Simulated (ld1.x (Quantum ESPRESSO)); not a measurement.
# Pseudopotential generation for Nd: TM, PBEsol

Do these settings give a usable potential? It is generated, then checked for transferability, scattering, ghosts and hardness.

Method: ld1.x (Quantum ESPRESSO) 7.5, PBEsol, scalar-relativistic.

## Step 1: Starting point

The settings as typed:

| Item | Value |
| --- | --- |
| element | neodymium (Nd, Z = 60) |
| type | norm-conserving Troullier–Martins (Kleinman–Bylander form) |
| frozen core | [Xe] |
| valence charge | 6 |
| reference configuration | 4f4 5d0 6s2 6p0 |
| partial waves | 6s (bound): rc 3.80 bohr; 5d (bound, empty): rc 3.95 bohr; 4f (bound): rc 0.75 bohr; 6p (bound, empty): rc 3.10 bohr |
| local potential | the p channel |
| core correction | not asked for |

The outer shells as boxes (Hund's rule for the drawing; the calculation is spin-unpolarised):

```
[Xe] core
4f [↑ ][↑ ][↑ ][↑ ][  ][  ][  ]
5d [  ][  ][  ][  ][  ]
6s [↑↓]
6p [  ][  ][  ]
```

## Step 2: Generation

Input file Nd.in:

```
 &input
   title='Nd', zed=60., rel=1, dft='PBESOL', iswitch=3,
   config='[Xe] 4f4 5d0 6s2 6p0',
   nld=4, rlderiv=4.30, eminld=-2.0, emaxld=5.0, deld=0.02
 /
 &inputp
   pseudotype=2, tm=.true., lloc=1,
   nlcc=.false.,
   file_pseudopw='Nd.UPF', file_wfcaegen='ae.wfc', file_wfcncgen='nc.wfc', file_beta='beta', file_chi='chi'
 /
4
6S  1  0   2.00   0.00  3.80  3.80  0.0
5D  3  2   0.00   0.00  3.95  3.95  0.0
4F  4  3   4.00   0.00  0.75  0.75  0.0
6P  2  1   0.00   0.00  3.10  3.10  0.0
 &test
   configts(1)='4f4 5d0 6s2 6p0'
 /
```

Command:

```sh
$ ld1.x < Nd.in > Nd.out
```

The output, Nd.out (without the banner and most projector matrices):

```text
     Program LD1 v.7.5
     --------------------------- All-electron run ----------------------------

     Nd
     scalar relativistic calculation

     atomic number is 60.00
     dft =PBESOL   lsd =0 sic =0 latt =0  beta=0.20 tr2=1.0E-14
     Exchange-correlation= PBESOL
                           (   1   4  10   8   0   0   0)
     mesh =1257 r(mesh) = 100.04854 a.u. xmin = -7.00 dx = 0.01250
     1 Ry =  13.60569312 eV, c = 137.03599908

     n l     nl                  e(Ry)          e(Ha)          e(eV)
     1 0     1S 1( 2.00)     -3188.7072     -1594.3536    -43384.5722
     2 0     2S 1( 2.00)      -515.7742      -257.8871     -7017.4660
     2 1     2P 1( 6.00)      -461.1226      -230.5613     -6273.8919
     3 0     3S 1( 2.00)      -111.8826       -55.9413     -1522.2398
     3 1     3P 1( 6.00)       -94.6497       -47.3249     -1287.7753
     4 0     4S 1( 2.00)       -22.2330       -11.1165      -302.4951
     4 1     4P 1( 6.00)       -16.5884        -8.2942      -225.6970
     3 2     3D 1(10.00)       -70.7331       -35.3665      -962.3723
     5 0     5S 1( 2.00)        -2.9759        -1.4879       -40.4886
     5 1     5P 1( 6.00)        -1.6241        -0.8120       -22.0968
     4 2     4D 1(10.00)        -8.5677        -4.2839      -116.5699
     4 3     4F 1( 4.00)        -0.1313        -0.0656        -1.7861
     5 2     5D 1( 0.00)        -0.1420        -0.0710        -1.9323
     6 0     6S 1( 2.00)        -0.2587        -0.1294        -3.5199
     6 1     6P 1( 0.00)        -0.0894        -0.0447        -1.2164

     final scf error:  3.2E-15 reached in  36 iterations

     Etot =  -19240.940559 Ry,   -9620.470279 Ha, -261786.332642 eV

     Ekin =   20478.088170 Ry,   10239.044085 Ha,  278618.583385 eV
     Encl =  -46739.732099 Ry,  -23369.866050 Ha, -635926.451591 eV
     Eh   =    7457.887159 Ry,    3728.943579 Ha,  101469.724029 eV
     Exc  =    -437.183789 Ry,    -218.591894 Ha,   -5948.188465 eV

     normalization and overlap integrals

     s(1S/1S) =  1.000000  <r> =   0.0236  <r2> =    0.0008  r(max) =   0.0151
     s(2S/2S) =  1.000000  <r> =   0.1010  <r2> =    0.0120  r(max) =   0.0857
     s(2P/2P) =  1.000000  <r> =   0.0888  <r2> =    0.0096  r(max) =   0.0693
     s(3S/3S) =  1.000000  <r> =   0.2664  <r2> =    0.0811  r(max) =   0.2449
     s(3P/3P) =  1.000000  <r> =   0.2646  <r2> =    0.0811  r(max) =   0.2389
     s(4S/4S) =  1.000000  <r> =   0.6074  <r2> =    0.4164  r(max) =   0.5659
     s(4P/4P) =  1.000000  <r> =   0.6433  <r2> =    0.4707  r(max) =   0.5875
     s(3D/3D) =  1.000000  <r> =   0.2418  <r2> =    0.0688  r(max) =   0.1956
     s(5S/5S) =  1.000000  <r> =   1.4723  <r2> =    2.4392  r(max) =   1.3240
     s(5P/5P) =  1.000000  <r> =   1.7290  <r2> =    3.4006  r(max) =   1.5003
     s(4D/4D) =  1.000000  <r> =   0.7073  <r2> =    0.5807  r(max) =   0.6176
     s(4F/4F) =  1.000001  <r> =   1.1288  <r2> =    1.8389  r(max) =   0.6657
     s(5D/5D) =  1.000000  <r> =   3.3084  <r2> =   13.6163  r(max) =   2.2382
     s(6S/6S) =  1.000000  <r> =   4.4142  <r2> =   22.0900  r(max) =   3.7835
     s(6P/6P) =  1.000000  <r> =   6.0693  <r2> =   42.3072  r(max) =   5.0438

     ------------------------ End of All-electron run ------------------------

     --------------------- Generating NC pseudopotential ---------------------

      Generating local pot.: lloc=1, matching radius rcloc =   3.1000

      Wfc   6S  rcut= 3.784  Using Troullier-Martins method

      Wfc   5D  rcut= 3.978  Using Troullier-Martins method

      Wfc   4F  rcut= 0.745  Using Troullier-Martins method

     ------------------- End of pseudopotential generation -------------------

     [... the all-electron block is printed once more ...]


     Computing logarithmic derivative in   4.31426
     Message from routine run_pseudo:
     Warning: convergence not achieved
     Computing logarithmic derivative in   4.31426
     Computing the partial wave expansion
     R is outside the sphere for l=    0 j= 0.00
       no projector for channel:   1
     R is outside the sphere for l=    2 j= 0.00
     R is outside the sphere for l=    3 j= 0.00

     ---------------------- Testing the pseudopotential ----------------------

     Nd
     scalar relativistic calculation

     atomic number is 60.00   valence charge is  6.00
     dft =PBESOL   lsd =0 sic =0 latt =0  beta=0.20 tr2=1.0E-14
     mesh =1257 r(mesh) = 100.04854 xmin = -7.00 dx = 0.01250

     n l     nl             e AE (Ry)        e PS (Ry)    De AE-PS (Ry)
     4 3     4F   1( 4.00)       -0.13127       -0.13047       -0.00080
     3 2     5D   1( 0.00)       -0.14202       -0.14202        0.00000
     1 0     6S   1( 2.00)       -0.25871       -0.25871        0.00000
     2 1     6P   1( 0.00)       -0.08940       -0.08941        0.00000

     eps = 2.5E-10  iter =201

     Etot =  -19240.940559 Ry,   -9620.470279 Ha, -261786.332642 eV
     Etotps =   -18.114213 Ry,      -9.057106 Ha,    -246.456422 eV

     Ekin =     105.377693 Ry,      52.688846 Ha,    1433.736547 eV
     Encl =     -51.352147 Ry,     -25.676074 Ha,    -698.681554 eV
     Ehrt =      18.515048 Ry,       9.257524 Ha,     251.910055 eV
     Ecxc =      -4.808336 Ry,      -2.404168 Ha,     -65.420741 eV
     Epseu=     -85.846470 Ry,     -42.923235 Ha,   -1168.000729 eV

     ---------------------- End of pseudopotential test ----------------------
```

Wall time 3.9 s (1 thread of Neoverse-V1, shared host). This counts the later configuration tests of the new file too.

Partial waves on a coarse radial grid (AE all-electron, PS pseudo):

| r (bohr) | 4f AE | 4f PS | 5d AE | 5d PS |
| --- | --- | --- | --- | --- |
| 0.198 | 0.2605 | 0.1564 | 0.1260 | 0.0021 |
| 0.395 | 0.7439 | 0.7678 | -0.1632 | 0.0161 |
| 0.593 | 0.9417 | 0.9481 | -0.2249 | 0.0511 |
| 0.790 | 0.9271 | 0.9271 | -0.0860 | 0.1101 |
| 0.988 | 0.8328 | 0.8328 | 0.1009 | 0.1907 |
| 1.185 | 0.7232 | 0.7232 | 0.2652 | 0.2835 |
| 1.383 | 0.6194 | 0.6194 | 0.3903 | 0.3774 |
| 1.580 | 0.5285 | 0.5285 | 0.4757 | 0.4600 |
| 1.778 | 0.4504 | 0.4504 | 0.5291 | 0.5236 |
| 1.975 | 0.3848 | 0.3848 | 0.5577 | 0.5639 |
| 2.173 | 0.3295 | 0.3295 | 0.5683 | 0.5821 |
| 2.370 | 0.2836 | 0.2836 | 0.5665 | 0.5824 |
| 2.568 | 0.2450 | 0.2450 | 0.5564 | 0.5702 |
| 2.765 | 0.2129 | 0.2129 | 0.5411 | 0.5509 |
| 2.963 | 0.1859 | 0.1859 | 0.5226 | 0.5283 |
| 3.160 | 0.1634 | 0.1634 | 0.5026 | 0.5052 |
| 3.358 | 0.1443 | 0.1443 | 0.4817 | 0.4826 |
| 3.555 | 0.1282 | 0.1282 | 0.4606 | 0.4607 |
| 3.753 | 0.1143 | 0.1143 | 0.4393 | 0.4393 |
| 3.950 | 0.1023 | 0.1023 | 0.4181 | 0.4181 |
| 4.148 | 0.0918 | 0.0918 | 0.3971 | 0.3971 |
| 4.345 | 0.0827 | 0.0827 | 0.3765 | 0.3765 |
| 4.542 | 0.0746 | 0.0746 | 0.3563 | 0.3563 |
| 4.740 | 0.0674 | 0.0674 | 0.3364 | 0.3364 |
| 4.938 | 0.0610 | 0.0610 | 0.3171 | 0.3171 |
| 5.135 | 0.0553 | 0.0553 | 0.2984 | 0.2984 |

## Step 3: Testing the new file in other configurations

Input file Nd.test.in:

```
 &input
   title='Nd', zed=60., rel=1, dft='PBESOL', iswitch=2,
   config='[Xe] 4f4 5d0 6s2 6p0'
 /
 &test
   file_pseudo='Nd.UPF', nconf=8,
   configts(1)='4f4 5d0 6s2 6p0',
   configts(2)='4f4 5d0 6s1 6p0',
   configts(3)='4f4 5d0 6s0 6p0',
   configts(4)='4f3 5d0 6s0 6p0',
   configts(5)='4f4 5d1 6s0 6p0',
   configts(6)='4f3 5d1 6s1 6p0',
   configts(7)='4f4 5d0 6s1 6p1',
   configts(8)='4f3 5d0 6s2 6p0'
 /
```

Command:

```sh
$ ld1.x < Nd.test.in > Nd.test.out
```

Nd.test.out, the pseudopotential blocks, each with the warnings that came before it:

```text
     Warning: convergence not achieved
     ---------------------- Testing the pseudopotential ----------------------

     Nd
     scalar relativistic calculation

     atomic number is 60.00   valence charge is  6.00
     dft =PBESOL   lsd =0 sic =0 latt =0  beta=0.20 tr2=1.0E-14
     mesh =1257 r(mesh) = 100.04854 xmin = -7.00 dx = 0.01250

     n l     nl             e AE (Ry)        e PS (Ry)    De AE-PS (Ry)
     4 3     4F   1( 4.00)       -0.13127       -0.13047       -0.00080
     3 2     5D   1( 0.00)       -0.14202       -0.14202        0.00000
     1 0     6S   1( 2.00)       -0.25871       -0.25871        0.00000
     2 1     6P   1( 0.00)       -0.08940       -0.08941        0.00000

     eps = 3.3E-10  iter =201

     Etot =  -19240.940559 Ry,   -9620.470279 Ha, -261786.332642 eV
     Etotps =   -18.114213 Ry,      -9.057106 Ha,    -246.456422 eV

     Ekin =     105.377692 Ry,      52.688846 Ha,    1433.736546 eV
     Encl =     -51.352147 Ry,     -25.676073 Ha,    -698.681553 eV
     Ehrt =      18.515048 Ry,       9.257524 Ha,     251.910055 eV
     Ecxc =      -4.808336 Ry,      -2.404168 Ha,     -65.420741 eV
     Epseu=     -85.846470 Ry,     -42.923235 Ha,   -1168.000729 eV

     ---------------------- End of pseudopotential test ----------------------

     Warning: convergence not achieved
     ---------------------- Testing the pseudopotential ----------------------

     Nd
     [...]
     n l     nl             e AE (Ry)        e PS (Ry)    De AE-PS (Ry)
     4 3     4F   1( 4.00)       -0.56565       -0.56410       -0.00155
     3 2     5D   1( 0.00)       -0.53851       -0.53420       -0.00431
     1 0     6S   1( 1.00)       -0.60250       -0.60266        0.00016
     2 1     6P   1( 0.00)       -0.38282       -0.39019        0.00736  !

     eps = 3.6E-09  iter =201

     Etot =  -19240.513031 Ry,   -9620.256516 Ha, -261780.515835 eV
     Etotps =   -17.686118 Ry,      -8.843059 Ha,    -240.631899 eV
     dEtot_ae =       0.427527 Ry
     dEtot_ps =       0.428095 Ry,   Delta E=      -0.000567 Ry

     [...]
     ---------------------- End of pseudopotential test ----------------------

     ---------------------- Testing the pseudopotential ----------------------

     Nd
     [...]
     n l     nl             e AE (Ry)        e PS (Ry)    De AE-PS (Ry)
     4 3     4F   1( 4.00)       -1.07310       -1.06636       -0.00674  !
     3 2     5D   1( 0.00)       -0.99284       -0.95707       -0.03578  !
     1 0     6S   1( 0.00)       -0.97246       -0.92650       -0.04595  !
     2 1     6P   1( 0.00)       -0.69662       -0.76758        0.07096  !

     eps = 2.7E-16  iter =  7

     Etot =  -19239.727324 Ry,   -9619.863662 Ha, -261769.825735 eV
     Etotps =   -16.914493 Ry,      -8.457247 Ha,    -230.133403 eV
     dEtot_ae =       1.213235 Ry
     dEtot_ps =       1.199720 Ry,   Delta E=       0.013516 Ry

     [...]
     ---------------------- End of pseudopotential test ----------------------

     Warning: n=1, l=0 expected 0 nodes, found 1
     Warning: n=2, l=1 expected 0 nodes, found 1
     Warning: n=4, l=3 expected 0 nodes, found 1
     ---------------------- Testing the pseudopotential ----------------------

     Nd
     [...]
     n l     nl             e AE (Ry)        e PS (Ry)    De AE-PS (Ry)
     4 3     4F   1( 3.00)       -2.26620       -2.57785        0.31164  !
     3 2     5D   1( 0.00)       -1.76973       -1.76550       -0.00423
     1 0     6S   1( 0.00)       -1.55530       -1.92296        0.36767  !
     2 1     6P   1( 0.00)       -1.19944       -1.19944        0.00000

     eps = 6.1E-15  iter = 13

     Etot =  -19238.074418 Ry,   -9619.037209 Ha, -261747.336810 eV
     Etotps =   -15.109446 Ry,      -7.554723 Ha,    -205.574481 eV
     dEtot_ae =       2.866141 Ry
     dEtot_ps =       3.004767 Ry,   Delta E=      -0.138626 Ry

     [...]
     ---------------------- End of pseudopotential test ----------------------

     ---------------------- Testing the pseudopotential ----------------------

     Nd
     [...]
     n l     nl             e AE (Ry)        e PS (Ry)    De AE-PS (Ry)
     4 3     4F   1( 4.00)       -0.43461       -0.39883       -0.03578  !
     3 2     5D   1( 1.00)       -0.44653       -0.45108        0.00455
     1 0     6S   1( 0.00)       -0.53465       -0.52703       -0.00762  !
     2 1     6P   1( 0.00)       -0.33052       -0.32294       -0.00758  !

     eps = 2.8E-15  iter =  9

     Etot =  -19240.436679 Ry,   -9620.218339 Ha, -261779.477004 eV
     Etotps =   -17.613897 Ry,      -8.806948 Ha,    -239.649277 eV
     dEtot_ae =       0.503880 Ry
     dEtot_ps =       0.500316 Ry,   Delta E=       0.003564 Ry

     [...]
     ---------------------- End of pseudopotential test ----------------------

     Warning: convergence not achieved
     ---------------------- Testing the pseudopotential ----------------------

     Nd
     [...]
     n l     nl             e AE (Ry)        e PS (Ry)    De AE-PS (Ry)
     4 3     4F   1( 3.00)       -0.95703       -1.20492        0.24789  !
     3 2     5D   1( 1.00)       -0.63188       -0.68916        0.05729  !
     1 0     6S   1( 1.00)       -0.64564       -0.65187        0.00623  !
     2 1     6P   1( 0.00)       -0.40696       -0.52905        0.12209  !

     eps = 8.7E-10  iter =201

     Etot =  -19240.341314 Ry,   -9620.170657 Ha, -261778.179502 eV
     Etotps =   -17.419014 Ry,      -8.709507 Ha,    -236.997760 eV
     dEtot_ae =       0.599245 Ry
     dEtot_ps =       0.695199 Ry,   Delta E=      -0.095954 Ry

     [...]
     ---------------------- End of pseudopotential test ----------------------

     Warning: convergence not achieved
     ---------------------- Testing the pseudopotential ----------------------

     Nd
     [...]
     n l     nl             e AE (Ry)        e PS (Ry)    De AE-PS (Ry)
     4 3     4F   1( 4.00)       -0.21861       -0.20665       -0.01196  !
     3 2     5D   1( 0.00)       -0.20897       -0.20145       -0.00753  !
     1 0     6S   1( 1.00)       -0.30684       -0.30404       -0.00280
     2 1     6P   1( 1.00)       -0.13074       -0.13047       -0.00027

     eps = 1.2E-09  iter =201

     Etot =  -19240.767931 Ry,   -9620.383965 Ha, -261783.983914 eV
     Etotps =   -17.942527 Ry,      -8.971264 Ha,    -244.120521 eV
     dEtot_ae =       0.172628 Ry
     dEtot_ps =       0.171686 Ry,   Delta E=       0.000943 Ry

     [...]
     ---------------------- End of pseudopotential test ----------------------

     BEWARE! Errors in PS-KS equations
     Warning: n=3, l=2 expected 0 nodes, found 2
     ---------------------- Testing the pseudopotential ----------------------

     Nd
     [...]
     n l     nl             e AE (Ry)        e PS (Ry)    De AE-PS (Ry)
     4 3     4F   1( 3.00)       -1.12626       -1.55809        0.43183  !
     3 2     5D   1( 0.00)       -0.74130       -0.74130        0.00000
     1 0     6S   1( 2.00)       -0.71500       -0.90940        0.19440  !
     2 1     6P   1( 0.00)       -0.45761       -0.45761        0.00000

     eps = 8.5E-15  iter = 33

     Etot =  -19240.335558 Ry,   -9620.167779 Ha, -261778.101187 eV
     Etotps =    -6.493061 Ry,      -3.246530 Ha,     -88.342591 eV
     dEtot_ae =       0.605001 Ry
     dEtot_ps =      11.621152 Ry,   Delta E=     -11.016151 Ry

     [...]
     ---------------------- End of pseudopotential test ----------------------
```

1 test gave no usable energy difference (4f3 5d0 6s2 6p0).

Excitation and ionisation energies from 4f4 5d0 6s2 6p0, with the error of the potential. A star marks tests that logged a warning.

| valence configuration | charge | ΔE all-electron (eV) | error AE − PS (meV) |
| --- | --- | --- | --- |
| 4f4 5d0 6s1 6p0 * | +1 | 5.817 | -7.7 |
| 4f4 5d0 6s0 6p0 | +2 | 16.507 | +184 |
| 4f3 5d0 6s0 6p0 * | +3 | 38.996 | -1886 |
| 4f4 5d1 6s0 6p0 | +1 | 6.856 | +48 |
| 4f3 5d1 6s1 6p0 * | +1 | 8.153 | -1306 |
| 4f4 5d0 6s1 6p1 * | 0 | 2.349 | +13 |

## Step 4: Scattering by logarithmic derivatives

Taken from the files of the generation run. The phase is arctan(r·u′/u) with u = r·R, unwrapped, with energies in Ry. A pole is an energy at which the radial function vanishes at the test radius. The pseudo phase is shifted by a multiple of π to meet the all-electron one at the reference energy. Levels narrower than the energy grid can be missing from the poles. The last column is the largest difference on the grid between −1 and +1 Ry.

```tsv
channel	radius (bohr)	reference (Ry)	poles AE	poles PS	window around the reference with phases within 0.05 rad (Ry)	largest difference near zero (rad)
s	4.31	-0.26	0.43, 3.70	0.42, 3.31	below 1.3	0.011
p	4.31	-0.09	-1.61, 1.06, 4.53	0.21, 1.60	-1.5 to 0.0	3.027
d	4.31	-0.14	0.06, 2.29	0.07, 3.00	below 0.5	0.415
f	4.31	-0.13	-0.13, 1.61, 4.23	-0.13, 2.75	not even at the reference energy	1.208
```

Phases (rad) along the scan:

| E (Ry) | p AE | p PS | f AE | f PS |
| --- | --- | --- | --- | --- |
| -2.00 | 1.384 | -1.750 | 1.418 | 1.418 |
| -1.52 | -1.740 | -1.782 | 1.399 | 1.400 |
| -1.04 | -1.822 | -1.837 | 1.371 | 1.374 |
| -0.56 | -1.949 | -1.963 | 1.323 | 1.330 |
| -0.08 | -2.586 | -2.586 | -1.812 | -1.792 |
| 0.40 | -4.386 | -7.064 | -2.179 | -2.034 |
| 0.88 | -4.665 | -7.692 | -4.052 | -2.844 |
| 1.36 | -4.776 | -7.817 | -4.621 | -4.272 |
| 1.84 | -4.887 | -7.884 | -4.777 | -4.558 |
| 2.32 | -5.201 | -7.942 | -4.966 | -4.659 |
| 2.80 | -7.216 | -8.018 | -6.625 | -4.717 |
| 3.28 | -7.673 | -8.201 | -7.662 | -4.762 |
| 3.76 | -7.777 | -9.623 | -7.792 | -4.810 |
| 4.24 | -7.830 | -10.734 | -7.855 | -4.879 |
| 4.72 | -7.868 | -10.890 | -7.908 | -5.035 |

## Step 5: Plane-wave convergence, by spherical Bessel functions

This step uses the generator's waves and projectors in a separate script. Basis: spherical Bessel functions vanishing at 20 bohr, q² up to the cutoff; potential fixed at the reference.

All-electron valence levels (Ry): 6s -0.2587, 5d -0.1420, 4f -0.1313, 6p -0.0894. The lowest levels of each channel (Ry) by cutoff; the last column sums, over occupied levels, occupation times the distance from the level at 400 Ry. A positive value at high cutoff is not a bound level.

| cutoff (Ry) | s #1 | s #2 | d #1 | f #1 | p #1 | Σ f·Δε (mRy) |
| --- | --- | --- | --- | --- | --- | --- |
| 8 | -4.3454 | -0.2586 | -0.1329 | 0.0916 | -0.0834 | 870.3 |
| 15 | -4.7549 | -0.2587 | -0.1420 | 0.0915 | -0.0871 | 870.1 |
| 25 | -4.8369 | -0.2587 | -0.1421 | 0.0915 | -0.0888 | 870.0 |
| 40 | -4.8412 | -0.2587 | -0.1421 | 0.0915 | -0.0893 | 870.0 |
| 55 | -4.8414 | -0.2587 | -0.1421 | 0.0915 | -0.0894 | 870.0 |
| 90 | -4.8416 | -0.2587 | -0.1421 | 0.0915 | -0.0894 | 870.0 |
| 120 | -4.8416 | -0.2587 | -0.1421 | 0.0915 | -0.0894 | 870.0 |
| 180 | -4.8416 | -0.2587 | -0.1421 | 0.0915 | -0.0894 | 869.8 |
| 260 | -4.8416 | -0.2587 | -0.1421 | 0.0813 | -0.0894 | 828.9 |
| 400 | -4.8416 | -0.2587 | -0.1421 | -0.1260 | -0.0894 | 0.0 |

The sum stays within 10 mRy only somewhere over 300 Ry and within 1 mRy only somewhere over 300 Ry. The sum leaves out empty levels, which can need more. Ghost test: ghost state, bound below the all-electron valence or empty levels of the same l: s at -65.9 eV.

## Step 6: Results

| quantity | value |
| --- | --- |
| cutoffs for 10 and 1 mRy, occupied levels | over 300 Ry and over 300 Ry |
| bound ghosts | s at -65.87 eV |
| largest miss of a reference level | 11 meV (4f) |
| largest test error (AE − PS) | -1886 meV, for 4f3 5d0 6s0 6p0 (one of 6 tests with a warning) (1 test unsolved) |
| largest phase difference near zero energy, channels read | 3.027 rad |

**Reading.** It has a bound ghost (s), a state that the atom doesn't have, and that rules the file out. By total energies transferability is poor: the largest error is 1886 meV on 39.0 eV, for 4f3 5d0 6s0 6p0. Of the tests 1 gave no usable energy difference, which is a warning in itself. It counts as very hard, with over 300 Ry needed at the looser tolerance. The slowest occupied level is 4f: taken alone it needs over 300 Ry to come within 1 mRy, against 8 Ry for 6s. Of the channels read, p scatters worst near zero energy, by up to 3.03 rad. A step near π is an extra or missing state, not a misfit of shape. The pseudo curves have a pole with no partner nearby in the atom's: p at 0.21 Ry. At positive energy that is a spurious or a displaced resonance. These are tests on the free atom; a crystal test is still owed.
